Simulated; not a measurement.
# K5B12Br2O20: the cost of one run

Program: an electronic-structure code. Level of theory: DFT LDA, plane waves, PAW, scalar-relativistic, no spin polarisation. These are calculated values, not measurements.

## (1) The system as given

The cell holds 39 atoms (B12Br2K5O20): a = 8.398 Å, b = 8.398 Å, c = 8.398 Å, α = 75.02°, β = 75.02°, γ = 75.02°.

The coordinates stand in the first input below.

## (2) Run 1

170 steps of 1.5 fs under a Langevin thermostat at 700 K.

input.yaml reads:

```yaml
accuracy: low
crystal:
  lattice:
    - [-5.113226, -2.952122, 5.971591]
    - [5.113226, -2.952122, 5.971591]
    - [0.0, 5.904245, 5.971591]
  atoms:
    - { symbol: K, position: [0.261265, 0.261265, 0.80203] }
    - { symbol: K, position: [0.80203, 0.261265, 0.261265] }
    - { symbol: B, position: [0.18555, 0.18555, 0.4467] }
    - { symbol: B, position: [0.4467, 0.18555, 0.18555] }
    - { symbol: B, position: [0.18555, 0.4467, 0.18555] }
    - { symbol: B, position: [0.03085, 0.4804, 0.4804] }
    - { symbol: B, position: [0.4804, 0.03085, 0.4804] }
    - { symbol: B, position: [0.4804, 0.4804, 0.03085] }
    - { symbol: Br, position: [0.49751, 0.49751, 0.49751] }
    - { symbol: O, position: [0.2756, 0.2756, 0.2756] }
    - { symbol: O, position: [0.08306, 0.41758, 0.08306] }
    - { symbol: O, position: [0.08306, 0.08306, 0.41758] }
    - { symbol: O, position: [0.41758, 0.08306, 0.08306] }
    - { symbol: O, position: [0.0796, 0.3114, 0.5459] }
    - { symbol: O, position: [0.5459, 0.0796, 0.3114] }
    - { symbol: O, position: [0.3114, 0.5459, 0.0796] }
    - { symbol: O, position: [0.5459, 0.3114, 0.0796] }
    - { symbol: O, position: [0.3114, 0.0796, 0.5459] }
    - { symbol: O, position: [0.0796, 0.5459, 0.3114] }
    - { symbol: K, position: [0.761265, 0.761265, 0.30203] }
    - { symbol: K, position: [0.30203, 0.761265, 0.761265] }
    - { symbol: K, position: [0.761265, 0.30203, 0.761265] }
    - { symbol: B, position: [0.68555, 0.68555, 0.9467] }
    - { symbol: B, position: [0.9467, 0.68555, 0.68555] }
    - { symbol: B, position: [0.68555, 0.9467, 0.68555] }
    - { symbol: B, position: [0.53085, 0.9804, 0.9804] }
    - { symbol: B, position: [0.9804, 0.53085, 0.9804] }
    - { symbol: B, position: [0.9804, 0.9804, 0.53085] }
    - { symbol: Br, position: [0.99751, 0.99751, 0.99751] }
    - { symbol: O, position: [0.7756, 0.7756, 0.7756] }
    - { symbol: O, position: [0.58306, 0.91758, 0.58306] }
    - { symbol: O, position: [0.58306, 0.58306, 0.91758] }
    - { symbol: O, position: [0.91758, 0.58306, 0.58306] }
    - { symbol: O, position: [0.5796, 0.8114, 0.0459] }
    - { symbol: O, position: [0.0459, 0.5796, 0.8114] }
    - { symbol: O, position: [0.8114, 0.0459, 0.5796] }
    - { symbol: O, position: [0.0459, 0.8114, 0.5796] }
    - { symbol: O, position: [0.8114, 0.5796, 0.0459] }
    - { symbol: O, position: [0.5796, 0.0459, 0.8114] }
basis:
  ecutwfc: 420.0
kpoints:
  mp_grid: { grid: [1, 1, 1] }
hamiltonian:
  xc: lda
scf:
  occupations: { method: fermi_dirac, width: 0.05 }
  lower_state_search: "off"
md:
  timestep: 1.5
  n_steps: 170
  ensemble: nvt_langevin
  temperature: 700.0
  initial_velocities: maxwell_boltzmann
  seed: 664560
  friction: 0.05
```

On the command line:

```
$ dft run input.yaml --threads 1 --pin off --max-ram 3072MiB --backend cpu --events-out ev --progress --plain --runs-dir out
```

**Question.** How long does this run take on 1 thread of Arm Neoverse V2, shared host, and how much memory does it need?

About 13 min, with a peak of 0.59 GiB.
